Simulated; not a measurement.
C₃H₇BN₂, SMILES C=N[BH2-][N+]#CC, a geometry optimisation

Computed with the program's Python interface.

Script `opt_c3h7bn2.py`:
```python
"""Minimum-energy structure of C3H7BN2."""

import dft
import numpy as np

mol = (
    dft.Crystal.molecule()
    .atom("C", (3.0972, 0.0695, -0.3006))
    .atom("N", (1.8246, 0.2465, -0.3311))
    .atom("B", (0.8622, -0.6583, 0.4241))
    .atom("N", (-0.5316, -0.1993, 0.192))
    .atom("C", (-1.6174, 0.1579, 0.0114))
    .atom("C", (-2.9898, 0.6096, -0.2169))
    .atom("H", (3.5449, -0.7406, 0.2706))
    .atom("H", (3.7444, 0.74, -0.8549))
    .atom("H", (1.1, -0.6159, 1.5919))
    .atom("H", (0.9753, -1.7807, 0.0375))
    .atom("H", (-3.2079, 1.4765, 0.4401))
    .atom("H", (-3.694, -0.216, 0.014))
    .atom("H", (-3.1081, 0.9108, -1.2781))
)

setup = mol.calculation().basis(gaussian="6-31G*").functional("pbe0")
symbols = [site.symbol for site in mol.cartesian_sites]
start = np.array([site.position_ang for site in mol.cartesian_sites], dtype=float)
def progress(event):
    if event["event"] == "relax_step":
        row = event["data"]
        print(f"step {row['step']:3d}  E = {row['lagrangian_ev']:.6f} eV  max force {row['allowed_force_max_ev_ang']:.4f} eV/A")


report = setup.relax(force_tolerance=0.005).session().plan().execute(on_event=progress).report
end = np.array(report["positions_ang"])

print("reference energy %16.6f eV" % report["reference_energy_ev"])
print("total energy     %16.6f eV" % report["free_energy_ev"])
print("occupied (up, down):", report["n_occupied"], " virtual:", report["n_virtual"], " frozen:", report["n_frozen"])

print("final positions (A) and the move of each atom")
for symbol, xyz, old in zip(symbols, end, start):
    print(f"{symbol:2s} {xyz[0]:10.5f} {xyz[1]:10.5f} {xyz[2]:10.5f}   {np.linalg.norm(xyz - old):7.4f}")

charges = report["charge_distribution"]
print("dipole moment", round(4.803205 * float(np.linalg.norm(charges["dipole_moment_e_ang"])), 3), "D")
print("Mulliken:", [(s, round(q, 3)) for s, q in zip(symbols, charges["mulliken_charges_e"])])
```

Output of `python opt_c3h7bn2.py`:
```text
step   1  E = -6871.704378 eV  max force 2.6024 eV/A
step   2  E = -6871.871777 eV  max force 1.2423 eV/A
step   3  E = -6871.916146 eV  max force 0.1991 eV/A
step   4  E = -6871.918659 eV  max force 0.1110 eV/A
step   5  E = -6871.918611 eV  max force 0.1093 eV/A
step   6  E = -6871.919194 eV  max force 0.0528 eV/A
step   7  E = -6871.919636 eV  max force 0.0190 eV/A
step   8  E = -6871.919743 eV  max force 0.0086 eV/A
step   9  E = -6871.919765 eV  max force 0.0026 eV/A
step  10  E = -6871.919791 eV  max force 0.0112 eV/A
[... 32 cycles left out ...]
step  43  E = -6871.928925 eV  max force 0.0779 eV/A
step  44  E = -6871.929275 eV  max force 0.0228 eV/A
step  45  E = -6871.929180 eV  max force 0.0587 eV/A
step  46  E = -6871.929341 eV  max force 0.0190 eV/A
step  47  E = -6871.929392 eV  max force 0.0137 eV/A
step  48  E = -6871.929406 eV  max force 0.0074 eV/A
step  49  E = -6871.929414 eV  max force 0.0081 eV/A
step  50  E = -6871.929419 eV  max force 0.0085 eV/A
step  51  E = -6871.929423 eV  max force 0.0050 eV/A
step  52  E = -6871.929425 eV  max force 0.0025 eV/A
reference energy     -6871.929448 eV
total energy         -6871.929448 eV
occupied (up, down): [22, 22]  virtual: [82, 82]  frozen: 0
final positions (A) and the move of each atom
C     3.01084    0.10794   -0.35209    0.1076
N     1.79749   -0.12047   -0.61099    0.4623
B     0.93680   -0.79263    0.42460    0.1537
N    -0.52824   -0.24855    0.19425    0.0494
C    -1.59162    0.15004    0.01756    0.0276
C    -2.93286    0.65050   -0.20597    0.0710
H     3.49813   -0.11543    0.61394    0.7148
H     3.66720    0.55722   -1.11126    0.3242
H     1.15475   -0.54226    1.59878    0.0920
H     0.81517   -1.98762    0.22896    0.3242
H    -3.28888    1.18035    0.68238    0.3911
H    -3.61086   -0.17952   -0.42528    0.4486
H    -2.92812    1.34042   -1.05489    0.5165
dipole moment 7.002 D
Mulliken: [('C', -0.172), ('N', -0.354), ('B', 0.092), ('N', -0.297), ('C', 0.418), ('C', -0.588), ('H', 0.124), ('H', 0.135), ('H', -0.076), ('H', -0.057), ('H', 0.256), ('H', 0.257), ('H', 0.261)]
```

Total energies depend on the basis set; only differences at equal settings carry meaning. The end point is the stationary point reached from this start; no frequency run checks that it is a minimum, and the basis set is modest. The whole script took 3.9 min on 1 thread of Arm Neoverse V2, with other jobs on the host, peak memory 0.3 GiB.

(Lines on the test bed's own set-up are left out of the output.)
